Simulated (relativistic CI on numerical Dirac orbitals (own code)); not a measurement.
**Tc: one ion under different settings**

Aim: see what numerical and physical settings do to the SCF, the total energy and the lowest levels of Tc.

The numbers are computed with relativistic CI on numerical Dirac orbitals (own code) version 3 (Dirac-Coulomb-Breit CI, KLI orbitals optimised for each configuration, model QED (radiative potential, 1s self-energy scaled to tabulated hydrogen-like ionisation energies), numerical settings as typed), except any that are marked as measured or tabulated.

## 1. The system

| Property | Result |
| --- | --- |
| ion | Tc (Tc I) |
| nuclear charge | 43 |
| electrons | 43 |
| isotope | A = 97 |

## 2. The usual input

Settings, as recorded:

```ini
atom Tc  Z=43  charge=0  electrons=43
nucleus A=97  rms_radius_fm=4.4112
hamiltonian dirac-coulomb  breit=on  qed=on  c_scale=1
orbitals kli  potential=per-configuration
slater_scale 1
correlation none
mixing on
grid step=0.0125 r_max=201.2
scf mixing=0.4 start=green max_iterations=150 tolerance=2e-08 node_fill=0.05
configurations
  [Kr] 4d5 5s2
end
```

Started as:

```
> python run_levels.py task.json out
```

One command runs all members of the session, one after another, from task.json.

From the run's result record (rounded, not every field):

```text
status: converged
levels [i, E_cm, J2, conf, term, w_term, w_jj]:
  - [0, 0, 5, "4d5", "6S", 0.9954, 0.4255]
  - [1, 21843.494, 5, "4d5", "4G", 0.9822, 0.3851]
  - [2, 21972.342, 7, "4d5", "4G", 0.9904, 0.4195]
  - [3, 22064.761, 9, "4d5", "4G", 0.9956, 0.6586]
  - [4, 22066.063, 11, "4d5", "4G", 0.9934, 0.5051]
  - [5, 24916.275, 5, "4d5", "4P", 0.749, 0.3828]
  - [6, 25144.864, 3, "4d5", "4P", 0.7902, 0.5428]
  - [7, 25463.642, 1, "4d5", "4P", 0.903, 0.5401]
  - [8, 27222.674, 7, "4d5", "4D", 0.9818, 0.5622]
  - [9, 27493.345, 1, "4d5", "4D", 0.9055, 0.7923]
  - [10, 27766.634, 3, "4d5", "4D", 0.7884, 0.5088]
  - [11, 27819.13, 5, "4d5", "4D", 0.7649, 0.3392]
  - [12, 31346.381, 11, "4d5", "2I", 0.9683, 0.4904]
  - [13, 31624.695, 13, "4d5", "2I", 1, 1]
  - "... 16 more rows left out ..."
total_energy [Ha]: -4279.8734423
n_levels_all: 37
overlap: 2.74184e-12
scf_iterations: [12]
orbital_energies [Ha]: {"1s": -765.808, "2s": -109.295, "2p1/2": -100.749, "2p3/2": -96.4152, "3s": -19.2027, "3p1/2": -15.9194, "3p3/2": -15.193, "3d3/2": -9.39448, "3d5/2": -9.25518, "4s": -2.7442, "4p1/2": -1.79223, "4p3/2": -1.68661, "5s": -0.245873, "4d3/2": -0.313066, "4d5/2": -0.302891}
configurations [conf, odd, states, E_av_Ha, breit_Ha, qed_Ha]:
  - ["4d5", 0, 252, -4284.089966, 2.629, 1.758]
scf_steps of the first configuration [iteration, E_Ha, residual, outer_eigenvalue_Ha]:
  - [1, -4281.776707, 0.854, -0.2678]
  - [2, -4283.756498, 0.322, -0.2403]
  - [3, -4284.054251, 0.137, -0.2551]
  - [4, -4284.087712, 0.0374, -0.2524]
  - [5, -4284.090056, 0.00385, -0.2463]
  - [6, -4284.089935, 0.000781, -0.2456]
  - [7, -4284.08996, 6.53e-05, -0.2459]
  - [8, -4284.089965, 1.91e-05, -0.2459]
  - [9, -4284.089966, 3.36e-06, -0.2459]
  - [10, -4284.089966, 6.1e-08, -0.2459]
  - [11, -4284.089966, 2.51e-08, -0.2459]
  - [12, -4284.089966, 5.5e-10, -0.2459]
```

It took 0.1 s on 1 thread, shared host.

## 3. Iteration limit 20, grid step 0.04, node fill 0.5

Settings: those of step 2 with these lines changed.

```diff
@@ -7,4 +7,4 @@
 mixing on
-grid step=0.0125 r_max=201.2
-scf mixing=0.4 start=green max_iterations=150 tolerance=2e-08 node_fill=0.05
+grid step=0.04 r_max=201.2
+scf mixing=0.4 start=green max_iterations=20 tolerance=2e-08 node_fill=0.5
 configurations
```

From the record:

```text
status: converged
levels [i, E_cm, J2, conf, term, w_term]:
  - [0, 0, 5, "4d5", "6S", 0.9937]
  - [1, 21063.929, 5, "4d5", "4G", 0.9746]
  - [2, 21231.45, 7, "4d5", "4G", 0.9865]
  - [3, 21338.27, 11, "4d5", "4G", 0.9908]
  - [4, 21347.169, 9, "4d5", "4G", 0.9939]
  - [5, 23884.541, 5, "4d5", "4P", 0.714]
  - [6, 24174.018, 3, "4d5", "4P", 0.7591]
  - [7, 24566.066, 1, "4d5", "4P", 0.8823]
  - "... 22 more rows left out ..."
total_energy [Ha]: -4279.8200788
n_levels_all: 37
overlap: 9.55562e-09
scf_iterations: [13]
orbital_energies [Ha]: {"1s": -763.868, "2s": -108.498, "2p1/2": -99.8495, "2p3/2": -95.5437, "3s": -18.8857, "3p1/2": -15.5889, "3p3/2": -14.8701, "3d3/2": -9.06721, "3d5/2": -8.93098, "4s": -2.68471, "4p1/2": -1.73926, "4p3/2": -1.63711, "5s": -0.237176, "4d3/2": -0.283985, "4d5/2": -0.274494}
configurations [conf, odd, states, E_av_Ha, breit_Ha, qed_Ha]:
  - ["4d5", 0, 252, -4284.026924, 2.615, 1.756]
scf_steps of the first configuration [iteration, E_Ha, residual, outer_eigenvalue_Ha]:
  - [1, -4281.77629, 0.984, -0.2678]
  - [2, -4283.795633, 0.354, -0.231]
  - [3, -4284.026864, 0.207, -0.2759]
  - [4, -4284.043013, 0.0898, -0.272]
  - [5, -4284.027099, 0.0231, -0.2573]
  - [6, -4284.027103, 0.00482, -0.2437]
  - [7, -4284.026958, 0.00221, -0.2404]
  - [8, -4284.027, 0.00116, -0.2387]
  - [9, -4284.026942, 0.000281, -0.2376]
  - [10, -4284.026938, 0.000214, -0.2375]
  - [11, -4284.026924, 6.56e-07, -0.2372]
  - [12, -4284.026924, 3.31e-07, -0.2372]
  - [13, -4284.026924, 6.75e-09, -0.2372]
```

Wall time 0.043 s (1 thread, shared host).

## 4. QED terms off, tolerance 0.0001

Settings, as recorded:

```ini
atom Tc  Z=43  charge=0  electrons=43
nucleus A=97  rms_radius_fm=4.4112
hamiltonian dirac-coulomb  breit=on  qed=off  c_scale=1
orbitals kli  potential=per-configuration
slater_scale 1
correlation none
mixing on
grid step=0.0125 r_max=201.2
scf mixing=0.4 start=green max_iterations=150 tolerance=0.0001 node_fill=0.05
configurations
  [Kr] 4d5 5s2
end
```

From the record:

```text
status: converged
levels [i, E_cm, J2, conf, term, w_term]:
  - [0, 0, 5, "4d5", "6S", 0.9954]
  - [1, 21844.489, 5, "4d5", "4G", 0.9824]
  - [2, 21972.557, 7, "4d5", "4G", 0.9905]
  - [3, 22064.516, 9, "4d5", "4G", 0.9956]
  - [4, 22066.062, 11, "4d5", "4G", 0.9935]
  - [5, 24920.375, 5, "4d5", "4P", 0.7498]
  - [6, 25147.53, 3, "4d5", "4P", 0.791]
  - [7, 25464.526, 1, "4d5", "4P", 0.9034]
  - "... 22 more rows left out ..."
total_energy [Ha]: -4281.6309805
n_levels_all: 37
overlap: 2.74269e-12
scf_iterations: [7]
orbital_energies [Ha]: {"1s": -765.808, "2s": -109.294, "2p1/2": -100.749, "2p3/2": -96.4151, "3s": -19.2028, "3p1/2": -15.9195, "3p3/2": -15.1931, "3d3/2": -9.39461, "3d5/2": -9.25531, "4s": -2.7442, "4p1/2": -1.79223, "4p3/2": -1.68662, "5s": -0.245892, "4d3/2": -0.313095, "4d5/2": -0.302921}
configurations [conf, odd, states, E_av_Ha, breit_Ha, qed_Ha]:
  - ["4d5", 0, 252, -4284.08996, 2.629, 0]
scf_steps of the first configuration [iteration, E_Ha, residual, outer_eigenvalue_Ha]:
  - [1, -4281.776707, 0.854, -0.2678]
  - [2, -4283.756498, 0.322, -0.2403]
  - [3, -4284.054251, 0.137, -0.2551]
  - [4, -4284.087712, 0.0374, -0.2524]
  - [5, -4284.090056, 0.00385, -0.2463]
  - [6, -4284.089935, 0.000781, -0.2456]
  - [7, -4284.08996, 6.53e-05, -0.2459]
```

Wall time 0.059 s (1 thread, shared host).

## 5. QED terms off

Settings: those of step 4 with these lines changed.

```diff
@@ -8,3 +8,3 @@
 grid step=0.0125 r_max=201.2
-scf mixing=0.4 start=green max_iterations=150 tolerance=0.0001 node_fill=0.05
+scf mixing=0.4 start=green max_iterations=150 tolerance=2e-08 node_fill=0.05
 configurations
```

From the record:

```text
status: converged
levels [i, E_cm, J2, conf, term, w_term]:
  - [0, 0, 5, "4d5", "6S", 0.9954]
  - [1, 21844.405, 5, "4d5", "4G", 0.9824]
  - [2, 21972.483, 7, "4d5", "4G", 0.9905]
  - [3, 22064.45, 9, "4d5", "4G", 0.9956]
  - [4, 22066.002, 11, "4d5", "4G", 0.9935]
  - [5, 24920.273, 5, "4d5", "4P", 0.7498]
  - [6, 25147.431, 3, "4d5", "4P", 0.791]
  - [7, 25464.435, 1, "4d5", "4P", 0.9034]
  - "... 22 more rows left out ..."
total_energy [Ha]: -4281.6309853
n_levels_all: 37
overlap: 2.74184e-12
scf_iterations: [12]
orbital_energies [Ha]: {"1s": -765.808, "2s": -109.295, "2p1/2": -100.749, "2p3/2": -96.4152, "3s": -19.2027, "3p1/2": -15.9194, "3p3/2": -15.193, "3d3/2": -9.39448, "3d5/2": -9.25518, "4s": -2.7442, "4p1/2": -1.79223, "4p3/2": -1.68661, "5s": -0.245873, "4d3/2": -0.313066, "4d5/2": -0.302891}
configurations [conf, odd, states, E_av_Ha, breit_Ha, qed_Ha]:
  - ["4d5", 0, 252, -4284.089966, 2.629, 0]
scf_steps of the first configuration [iteration, E_Ha, residual, outer_eigenvalue_Ha]:
  - [1, -4281.776707, 0.854, -0.2678]
  - [2, -4283.756498, 0.322, -0.2403]
  - [3, -4284.054251, 0.137, -0.2551]
  - [4, -4284.087712, 0.0374, -0.2524]
  - [5, -4284.090056, 0.00385, -0.2463]
  - [6, -4284.089935, 0.000781, -0.2456]
  - [7, -4284.08996, 6.53e-05, -0.2459]
  - [8, -4284.089965, 1.91e-05, -0.2459]
  - [9, -4284.089966, 3.36e-06, -0.2459]
  - [10, -4284.089966, 6.1e-08, -0.2459]
  - [11, -4284.089966, 2.51e-08, -0.2459]
  - [12, -4284.089966, 5.5e-10, -0.2459]
```

Run time: 0.071 s. Hardware: 1 thread, shared host.

## 6. Grid step 0.03

Settings, as recorded:

```ini
atom Tc  Z=43  charge=0  electrons=43
nucleus A=97  rms_radius_fm=4.4112
hamiltonian dirac-coulomb  breit=on  qed=on  c_scale=1
orbitals kli  potential=per-configuration
slater_scale 1
correlation none
mixing on
grid step=0.03 r_max=201.2
scf mixing=0.4 start=green max_iterations=150 tolerance=2e-08 node_fill=0.05
configurations
  [Kr] 4d5 5s2
end
```

From the record:

```text
status: converged
levels [i, E_cm, J2, conf, term, w_term]:
  - [0, 0, 5, "4d5", "6S", 0.9954]
  - [1, 21843.49, 5, "4d5", "4G", 0.9822]
  - [2, 21972.338, 7, "4d5", "4G", 0.9904]
  - [3, 22064.757, 9, "4d5", "4G", 0.9956]
  - [4, 22066.059, 11, "4d5", "4G", 0.9934]
  - [5, 24916.271, 5, "4d5", "4P", 0.749]
  - [6, 25144.859, 3, "4d5", "4P", 0.7902]
  - [7, 25463.637, 1, "4d5", "4P", 0.903]
  - "... 22 more rows left out ..."
total_energy [Ha]: -4279.8731735
n_levels_all: 37
overlap: 1.1237e-09
scf_iterations: [12]
orbital_energies [Ha]: {"1s": -765.808, "2s": -109.295, "2p1/2": -100.749, "2p3/2": -96.4152, "3s": -19.2027, "3p1/2": -15.9194, "3p3/2": -15.193, "3d3/2": -9.39448, "3d5/2": -9.25518, "4s": -2.7442, "4p1/2": -1.79223, "4p3/2": -1.68661, "5s": -0.245873, "4d3/2": -0.313066, "4d5/2": -0.302891}
configurations [conf, odd, states, E_av_Ha, breit_Ha, qed_Ha]:
  - ["4d5", 0, 252, -4284.089699, 2.629, 1.758]
scf_steps of the first configuration [iteration, E_Ha, residual, outer_eigenvalue_Ha]:
  - [1, -4281.776443, 0.854, -0.2678]
  - [2, -4283.756231, 0.322, -0.2403]
  - [3, -4284.053958, 0.137, -0.2551]
  - [4, -4284.087434, 0.0376, -0.2525]
  - [5, -4284.089788, 0.00407, -0.2463]
  - [6, -4284.089669, 0.000783, -0.2456]
  - [7, -4284.089693, 6.51e-05, -0.2459]
  - [8, -4284.089698, 1.93e-05, -0.2459]
  - [9, -4284.089699, 3.29e-06, -0.2459]
  - [10, -4284.089699, 6.91e-08, -0.2459]
  - [11, -4284.089699, 2.67e-08, -0.2459]
  - [12, -4284.089699, 5.54e-10, -0.2459]
```

Wall time 0.049 s (1 thread, shared host).

## 7. Comparison

| setting | total energy less usual (Ha) | largest shift of a level among the lowest eight of both runs, same label and place (cm⁻¹) | SCF iterations | time | lowest level | kind of change |
| --- | --- | --- | --- | --- | --- | --- |
| usual | 0 | 0 | 12 | 0.1 s | 4d5 6S5/2 | - |
| iteration limit 20, grid step 0.04, node fill 0.5 | 0.0534 | 1030 | 13 | 0.043 s | 4d5 6S5/2 | numerical |
| QED terms off, tolerance 0.0001 | -1.76 | 4.10 | 7 | 0.059 s | 4d5 6S5/2 | model term |
| QED terms off | -1.76 | 4.00 | 12 | 0.071 s | 4d5 6S5/2 | model term |
| grid step 0.03 | 0.000269 | 0 | 12 | 0.049 s | 4d5 6S5/2 | numerical |

## 8. Results

| quantity | value |
| --- | --- |
| lowest level, usual settings | 4d5 6S5/2 |
| total energy | -4279.8734 Ha |
| first excitation | 21843 cm⁻¹ |

Among the runs whose levels can be followed, they move most under «iteration limit 20, grid step 0.04, node fill 0.5» (numerical), by up to 1030 cm⁻¹. Only the listed configurations are in the model. Near neutrality, missing correlation can shift configurations against each other by thousands of cm⁻¹.
